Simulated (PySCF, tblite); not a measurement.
# C7H7BO: geometry, infrared bands and NMR shifts

What infrared bands and NMR shifts should C7H7BO (`C#CBC1=CCC=CO1`) show?

The runs use tblite 0.8.0 and PySCF 2.14.0, with density-fitted response routines of our own; the level of theory stands in each step. All values are computed, except where a source is named. Atoms are numbered from 0 throughout.

**1. The starting structure**

16 atoms, charge 0, multiplicity 1; geometry from: force field or distance geometry start.

Bonds of the start (Å): C0–C1 1.21, C1–B2 1.55, B2–C3 1.57, C3–C4 1.31, C4–C5 1.49, C5–C6 1.48, C6–C7 1.33, C7–O8 1.40, O8–C3 1.42, C0–H9 1.06, B2–H10 1.18, C4–H11 1.10, C5–H12 1.13, C5–H13 1.11, C6–H14 1.09, C7–H15 1.09.

**2. Geometry optimisation with GFN2-xTB**

What the job is given:

```
{"job": {"kind": "relax", "xc": "GFN2-xTB", "basis": "xTB"}, "charge": 0, "multiplicity": 1}
C      2.063500     3.214200     0.866300
C      2.026000     2.016000     0.699200
B      1.983100     0.477600     0.513900
C      0.614100    -0.254300     0.253000
C     -0.159100     0.160500    -0.720100
C     -1.470900    -0.469300    -1.054000
C     -1.783000    -1.599100    -0.152500
C     -0.988000    -2.000900     0.835900
O      0.229900    -1.350200     1.064100
H      2.076100     4.268400     0.993700
H      2.898700     0.029500    -0.088800
H      0.191300     1.013100    -1.322700
H     -2.269300     0.328400    -1.007900
H     -1.459500    -0.870500    -2.087000
H     -2.723600    -2.123800    -0.300200
H     -1.236800    -2.830600     1.495700
```

On the command line:

```
OMP_NUM_THREADS=1 python probes_run.py task.json out
```

The driver reads the jobs from task.json and runs them one after another.

The program printed:

```text
step      E/eV     max force
  0    -645.29719    2.257
  1    -645.43729    1.424
  2    -645.51177    1.261
  3    -645.55774    1.819
  4    -645.61731    0.483
  5    -645.63371    0.420
  6    -645.64785    0.410
  7    -645.66195    0.420
  8    -645.68020    0.442
  9    -645.69401    0.453
 10    -645.70757    0.349
 11    -645.71989    0.255
 12    -645.73449    0.359
 13    -645.74961    0.428
 14    -645.76409    0.343
 15    -645.77810    0.289
 16    -645.79125    0.289
 17    -645.80237    0.258
 18    -645.81117    0.262
 19    -645.81739    0.182
 20    -645.82148    0.134
 21    -645.82437    0.112
 22    -645.82684    0.145
 23    -645.82940    0.137
 24    -645.83199    0.120
 25    -645.83411    0.120
 26    -645.83620    0.117
 27    -645.83836    0.149
 28    -645.84171    0.173
 29    -645.84470    0.154
 30    -645.84865    0.146
 31    -645.85273    0.157
 32    -645.85826    0.241
 33    -645.86465    0.269
 34    -645.87067    0.194
 35    -645.87472    0.135
 36    -645.87753    0.146
 37    -645.87999    0.131
 38    -645.88195    0.119
 39    -645.88339    0.100
 40    -645.88467    0.086
 41    -645.88597    0.100
 42    -645.88718    0.158
 43    -645.88906    0.162
 44    -645.89207    0.095
 45    -645.89376    0.122
 46    -645.89609    0.102
 47    -645.89798    0.106
 48    -645.90001    0.145
 49    -645.90190    0.098
 50    -645.90395    0.108
 51    -645.90538    0.100
 52    -645.90700    0.134
 53    -645.90888    0.120
 54    -645.91125    0.123
 55    -645.91333    0.102
 56    -645.91510    0.118
 57    -645.91690    0.111
 58    -645.91931    0.139
 59    -645.92229    0.152
 60    -645.92529    0.124
 61    -645.92743    0.170
 62    -645.92892    0.090
 63    -645.93011    0.077
 64    -645.93134    0.081
 65    -645.93186    0.050
 66    -645.93228    0.048
 67    -645.93255    0.045
 68    -645.93293    0.050
 69    -645.93345    0.060
 70    -645.93418    0.066
 71    -645.93506    0.087
 72    -645.93598    0.092
 73    -645.93683    0.074
 74    -645.93767    0.079
 75    -645.93844    0.098
 76    -645.93927    0.089
 77    -645.94023    0.084
 78    -645.94218    0.088
 79    -645.94340    0.121
 80    -645.94506    0.105
 81    -645.94608    0.081
 82    -645.94713    0.081
 83    -645.94833    0.097
 84    -645.94985    0.165
 85    -645.95168    0.174
 86    -645.95368    0.109
 87    -645.95498    0.084
 88    -645.95587    0.083
 89    -645.95620    0.080
 90    -645.95672    0.092
 91    -645.95719    0.045
 92    -645.95779    0.054
 93    -645.95823    0.046
 94    -645.95845    0.031
 95    -645.95855    0.024
 96    -645.95860    0.021
 97    -645.95866    0.023
 98    -645.95871    0.020
 99    -645.95876    0.022
100    -645.95884    0.023
101    -645.95898    0.037
102    -645.95922    0.045
103    -645.95955    0.039
104    -645.95984    0.042
105    -645.96002    0.031
106    -645.96016    0.043
107    -645.96029    0.032
108    -645.96042    0.028
109    -645.96058    0.029
110    -645.96071    0.067
111    -645.96084    0.035
112    -645.96097    0.064
113    -645.96110    0.060
114    -645.96120    0.042
115    -645.96130    0.020
116    -645.96137    0.024
117    -645.96140    0.014
118    -645.96141    0.008
```

The steps of the relaxation: (not every step is listed)

```
step  energy from step 0 (eV)  largest force (eV/Å)
   0                   0.0000                2.2571
   1                  -0.1401                1.4241
   2                  -0.2146                1.2607
   3                  -0.2605                1.8194
   4                  -0.3201                0.4828
   5                  -0.3365                0.4205
   6                  -0.3507                0.4097
   7                  -0.3648                0.4199
   8                  -0.3830                0.4423
  18                  -0.5140                0.2617
  28                  -0.5445                0.1728
  38                  -0.5848                0.1193
  48                  -0.6028                0.1445
  58                  -0.6221                0.1391
  68                  -0.6357                0.0505
  78                  -0.6450                0.0879
  88                  -0.6587                0.0833
  98                  -0.6615                0.0201
 108                  -0.6632                0.0282
 113                  -0.6639                0.0601
 114                  -0.6640                0.0421
 115                  -0.6641                0.0202
 116                  -0.6642                0.0242
 117                  -0.6642                0.0143
 118                  -0.6642                0.0082
```

Close pairs (by a distance rule), those that changed most:

```
  bond  before (Å)  after (Å)  change (Å)
 C1–B2       1.550      1.502      -0.048
 C7–O8       1.400      1.359      -0.040
 C3–C4       1.310      1.344      +0.034
 C3–O8       1.417      1.383      -0.033
C5–H12       1.130      1.099      -0.030
 C5–C6       1.479      1.503      +0.024
 B2–C3       1.574      1.551      -0.024
C4–H11       1.101      1.079      -0.022
```

The end geometry stands in the next job.

**3. Harmonic vibrations with GFN2-xTB**

What the job is given:

```
{"job": {"kind": "ir", "xc": "GFN2-xTB", "basis": "xTB"}, "charge": 0, "multiplicity": 1}
C      2.268563     3.095656     0.180219
C      2.044846     1.951602     0.491006
B      1.798783     0.528597     0.903834
C      0.522753    -0.198258     0.406073
C     -0.383467     0.376067    -0.404004
C     -1.622406    -0.299808    -0.904557
C     -1.678944    -1.699527    -0.359593
C     -0.733762    -2.175082     0.435819
O      0.369699    -1.498717     0.851409
H      2.460888     4.093721    -0.092758
H      2.562497    -0.025777     1.595012
H     -0.215229     1.394281    -0.720225
H     -2.510968     0.271208    -0.599886
H     -1.627250    -0.311334    -2.003717
H     -2.517165    -2.318298    -0.634548
H     -0.746436    -3.175386     0.844505
```

The program printed:

```text
mode    cm-1     km/mol
  1      48.5      0.34
  2      88.1      1.25
  3      96.5      0.22
  4     169.2      0.04
  5     250.9      0.29
  6     282.4      1.91
  7     373.2      1.74
  8     403.4      3.42
  9     503.3     23.49
 10     504.5      5.18
 11     568.0      1.60
 12     660.8     21.57
 13     670.5      1.83
 14     733.9     91.93
 15     748.8      0.65
 16     774.1     21.15
 17     808.1      1.08
 18     879.2      0.05
 19     909.4      4.76
 20     927.1     36.55
 21     966.1     31.85
 22     980.2      1.80
 23    1006.2     40.65
 24    1067.9     19.61
 25    1085.1    115.37
 26    1153.1      0.05
 27    1204.0    107.74
 28    1223.8     14.75
 29    1263.9     18.33
 30    1321.8     41.90
 31    1341.1      1.49
 32    1471.3      4.49
 33    1628.3    214.44
 34    1730.6     60.35
 35    2191.9     40.81
 36    2651.4    110.71
 37    2853.0     40.25
 38    2900.0     78.37
 39    3076.8     23.49
 40    3090.8     21.52
 41    3106.9     58.23
 42    3356.7      0.42
```

Which atoms move in the most intense modes:

| cm⁻¹ | km/mol | atoms |
| --- | --- | --- |
| 734 | 91.9 | H9 30 %, H10 28 %, B2 24 % |
| 1085 | 115.4 | O8 32 %, H14 25 % |
| 1204 | 107.7 | B2 22 %, H15 22 %, H14 17 % |
| 1628 | 214.4 | C4 49 %, C3 44 % |
| 1731 | 60.4 | C6 46 %, C7 45 % |
| 2651 | 110.7 | H10 92 % |
| 2900 | 78.4 | H13 49 %, H12 47 % |
| 3107 | 58.2 | H14 87 % |

**4. NMR shieldings: PBE0/pcSseg-1**

Settings changed since step 3:

```diff
@@ -1,2 +1,2 @@
-{"job": {"kind": "ir", "xc": "GFN2-xTB", "basis": "xTB"}, "charge": 0, "multiplicity": 1}
+{"job": {"kind": "nmr", "xc": "PBE0", "basis": "pcSseg-1"}, "charge": 0, "multiplicity": 1}
 C      2.268563     3.095656     0.180219
```

With the program's defaults for keys left out, this is: GIAO PBE0/pcSseg-1 NMR shielding, non-relativistic, gas phase.

The program printed:

```text
coarse grid: 14120 points
cycle   1  E = -370.3048450712  dE =  1.454e+00  |g| = 5.362e-01  |ddm| = 3.789e+00
cycle   2  E = -370.2746258941  dE =  3.022e-02  |g| = 6.731e-01  |ddm| = 1.082e+00
cycle   3  E = -370.3628281022  dE = -8.820e-02  |g| = 1.792e-01  |ddm| = 6.129e-01
cycle   4  E = -370.3692166520  dE = -6.389e-03  |g| = 6.777e-02  |ddm| = 1.574e-01
cycle   5  E = -370.3703483762  dE = -1.132e-03  |g| = 1.911e-02  |ddm| = 6.506e-02
cycle   6  E = -370.3704374026  dE = -8.903e-05  |g| = 5.615e-03  |ddm| = 1.917e-02
cycle   7  E = -370.3704429946  dE = -5.592e-06  |g| = 2.375e-03  |ddm| = 5.700e-03
final grid: 138480 points
cycle   8  E = -370.4351421790  dE = -2.372e-05  |g| = 1.436e-02  |ddm| = 3.923e-02
cycle   9  E = -370.4350362427  dE =  1.059e-04  |g| = 2.649e-02  |ddm| = 2.951e-02
cycle  10  E = -370.4351833125  dE = -1.471e-04  |g| = 2.648e-03  |ddm| = 2.155e-02
cycle  11  E = -370.4351851947  dE = -1.882e-06  |g| = 4.309e-04  |ddm| = 2.743e-03
cycle  12  E = -370.4351852304  dE = -3.570e-08  |g| = 1.573e-04  |ddm| = 3.939e-04
cycle  13  E = -370.4351852354  dE = -4.993e-09  |g| = 5.817e-05  |ddm| = 1.489e-04
cycle  14  E = -370.4351852361  dE = -6.910e-10  |g| = 3.211e-05  |ddm| = 6.401e-05
cycle  15  E = -370.4351852364  dE = -2.597e-10  |g| = 5.285e-06  |ddm| = 2.306e-05
converged SCF energy = -370.4351852364

GIAO shielding tensors (ppm)
atom      isotropic    diamagn.    paramagn.     s11        s22        s33       span
  0 C       58.970     261.148    -202.179      5.254     18.249    153.406    148.152
  1 C       88.770     255.789    -167.019    -13.548    -12.927    292.786    306.334
  2 B       47.856     193.913    -146.056     -4.136     25.450    122.255    126.391
  3 C       15.717     252.297    -236.581    -88.719     23.356    112.512    201.231
  4 C       47.606     259.814    -212.208    -51.691     39.165    155.344    207.035
  5 C      159.780     245.524     -85.744    140.377    160.949    178.014     37.636
  6 C       84.655     258.605    -173.950    -12.519    105.095    161.389    173.908
  7 C       37.110     246.432    -209.322    -66.291     69.335    108.286    174.577
  8 O      163.003     397.505    -234.501     43.931    107.089    337.989    294.058
  9 H       27.579      33.253      -5.673     24.726     25.474     32.538      7.813
 10 H       25.789      27.998      -2.208     23.579     25.870     27.918      4.339
 11 H       25.125      34.812      -9.688     22.730     23.266     29.378      6.648
 12 H       28.432      29.156      -0.724     24.661     26.857     33.779      9.118
 13 H       28.435      29.142      -0.707     24.661     26.864     33.780      9.119
 14 H       27.102      29.408      -2.306     25.322     27.723     28.261      2.940
 15 H       25.197      28.291      -3.094     22.698     25.356     27.538      4.840
```

It took 34 s on 1 thread of Arm Neoverse V1, shared host; peak memory 0.83 GiB.

The references, computed at this level on geometries of the same kind, shield at (ppm): 1H TMS 31.72, 13C TMS 186.9, 17O H2O 336.1, 11B BF3·OEt2 100.1. Their shielding less the atom's gives the shift. The references are single molecules in the gas phase, so shifts against H2O, NH3, PH3, H3PO4 or CFCl3 are not on the usual liquid scales and can be off by tens of ppm. Atoms listed in one row are averaged.

| atoms | environment | σ (ppm) | δ (ppm) | δ scaled to CDCl3 |
| --- | --- | --- | --- | --- |
| C3 | alkene carbon bearing oxygen | 15.7 | 171.2 | 165.2 |
| C7 | alkene carbon bearing oxygen | 37.1 | 149.8 | 144.3 |
| C4 | β carbon of an enol-ether or enamine type C=C | 47.6 | 139.3 | 134.1 |
| C0 | terminal alkyne carbon | 59.0 | 128.0 | 123.0 |
| C6 | β carbon of an enol-ether or enamine type C=C | 84.7 | 102.3 | 97.9 |
| C1 | alkyne carbon | 88.8 | 98.2 | 93.9 |
| C5 | allylic sp3 CH2 | 159.8 | 27.1 | 24.6 |
| H11 | hydrogen on a β carbon of an enol-ether or enamine type C=C | 25.12 | 6.59 | 6.32 |
| H15 | hydrogen on an alkene carbon bearing oxygen | 25.20 | 6.52 | 6.25 |
| H10 | hydrogen on a boron bonded to 2 C | 25.79 | 5.93 | – |
| H14 | hydrogen on a β carbon of an enol-ether or enamine type C=C | 27.10 | 4.61 | 4.46 |
| H9 | hydrogen on a terminal alkyne carbon | 27.58 | 4.14 | 4.01 |
| H12, H13 | hydrogen on an allylic sp3 CH2 | 28.43 | 3.28 | 3.20 |
| B2 | boron bonded to 2 C, H | 47.9 | 52.2 | – |
| O8 | ether oxygen | 163.0 | 173.1 | – |

The scaled column applies a straight-line fit of computed shieldings to shifts measured in CDCl3 (root-mean-square error 0.16 ppm for H, 1.9 ppm for C).

Charges from the same density, by scheme (e):

```csv
atoms,Mulliken,IAO,Hirshfeld,ESP fit
C0,-0.22,-0.18,-0.07,-0.28
C1,-0.07,-0.13,-0.11,-0.20
B2,0.39,0.10,0.14,0.28
C3,0.05,0.06,0.00,0.20
C4,-0.22,-0.13,-0.03,-0.26
C5,-0.07,-0.27,-0.07,0.34
C6,-0.31,-0.23,-0.08,-0.43
C7,0.22,0.04,0.02,0.07
O8,-0.46,-0.30,-0.10,-0.32
```

Mayer bond orders: C0–C1 2.47, C1–B2 1.05, B2–C3 1.03, C3–C4 1.71, C4–C5 1.04, C5–C6 1.02, C6–C7 1.85, C7–O8 1.02, O8–C3 0.89.

Ring of atoms C3, C4, C5, C6, C7, O8: NICS(0) 4.6, NICS(1) 1.3, NICS(1)zz 8.8 ppm (means of both faces).

**5. Results**

```
                                                              quantity                                              value
                             strongest single infrared mode (GFN2-xTB)                              1628 cm⁻¹, 214 km/mol
                                          zero-point energy (GFN2-xTB)                                      73.0 kcal/mol
                                13C shifts against TMS (PBE0/pcSseg-1)  171.2, 149.8, 139.3, 128.0, 102.3, 98.2, 27.1 ppm
1H shifts against TMS (PBE0/pcSseg-1, means over atoms taken as alike)             6.59, 6.52, 5.93, 4.61, 4.14, 3.28 ppm
                           11B shifts against BF3·OEt2 (PBE0/pcSseg-1)                                           52.2 ppm
                                17O shifts against H2O (PBE0/pcSseg-1)                                          173.1 ppm
```

In words: The optimisation took 118 steps and gained 0.664 eV; among the close pairs (by a distance rule), C1–B2 changed most, from 1.550 to 1.502 Å. All 42 modes are real, so the xTB geometry is a minimum. The strongest single mode, at 1628 cm⁻¹, moves mainly C4 and C3. GFN2-xTB is a fitted tight-binding method: band positions and strengths are rough. Its intensities can rank the bands wrongly.
